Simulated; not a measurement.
Write a Python script for the program through its Python package that makes energies of removing a hydrogen of CH7AlOSi, SMILES OC[SiH2][AlH2]. Level of theory (for the species named): Hartree-Fock, 6-31G basis, multiplicity 1.

```xyz
11

O    -1.5610    1.1754   -0.2420
C    -0.6363    1.0723    0.7380
Si   -0.0004   -0.6734    0.7271
Al    1.2389   -1.1062   -1.2874
H    -1.1240    1.3277   -1.1309
H     0.2013    1.8114    0.5835
H    -1.0656    1.2791    1.7320
H    -1.0427   -1.6047    0.8936
H     0.9766   -0.8174    1.9022
H     2.4238   -0.2244   -1.6803
H     0.6549   -2.2968   -2.2152
```

Script `bde.py`:
```python
"""X-H bond energies of CH7AlOSi without relaxation."""

import dft as az


def single_point(molecule, charge=0, unpaired=0):
    calc = molecule.calculation().basis(gaussian="6-31G").functional("HF")
    if charge:
        calc = calc.charge(charge)
    if unpaired:
        calc = calc.spin("collinear", total=unpaired)
    report = calc.run(threads=1).report
    if report["published_state_doubts"]:
        print("  doubts:", report["published_state_doubts"])
    return report["free_energy_ev"]

GEOMETRY = """
O    -1.56100    1.17540   -0.24200
C    -0.63630    1.07230    0.73800
Si   -0.00040   -0.67340    0.72710
Al    1.23890   -1.10620   -1.28740
H    -1.12400    1.32770   -1.13090
H     0.20130    1.81140    0.58350
H    -1.06560    1.27910    1.73200
H    -1.04270   -1.60470    0.89360
H     0.97660   -0.81740    1.90220
H     2.42380   -0.22440   -1.68030
H     0.65490   -2.29680   -2.21520
"""

def without(molecule, index):
    rest = az.Crystal.molecule()
    for i, site in enumerate(molecule.cartesian_sites):
        if i != index:
            rest = rest.atom(site.symbol, site.position_ang)
    return rest

system = az.Crystal.molecule()
for line in GEOMETRY.strip().splitlines():
    symbol, *xyz = line.split()
    system = system.atom(symbol, [float(v) for v in xyz])

whole = single_point(system, 0)
hydrogen = single_point(az.Crystal.molecule().atom("H", (0, 0, 0)), 0, 1)
print(f"E(molecule) = {whole:.5f} eV, E(H) = {hydrogen:.5f} eV")
for index in [4, 6, 8]:
    radical = single_point(without(system, index), 0, 1)
    print(f"H{index}: homolysis {23.060548 * (radical + hydrogen - whole):.1f} kcal/mol")
```

```console
$ python bde.py
E(molecule) = -17617.79590 eV, E(H) = -13.55761 eV
H4: homolysis 57.5 kcal/mol
H6: homolysis 83.5 kcal/mol
H8: homolysis 63.5 kcal/mol
```

Notes:
- These settings explore the input space; basis and method may be short of convergence.
- The geometry is a force-field or estimated start, not a minimum of this method, and the basis set is short of its limit. All parts are taken at fixed geometry, without zero-point energy.
- Hartree-Fock leaves correlation out, so bond, atomisation and ionisation energies come out well too low.
- It ran for 4.2 s on 1 thread of Arm Neoverse V2, on a shared host, peak memory 0.19 GiB.
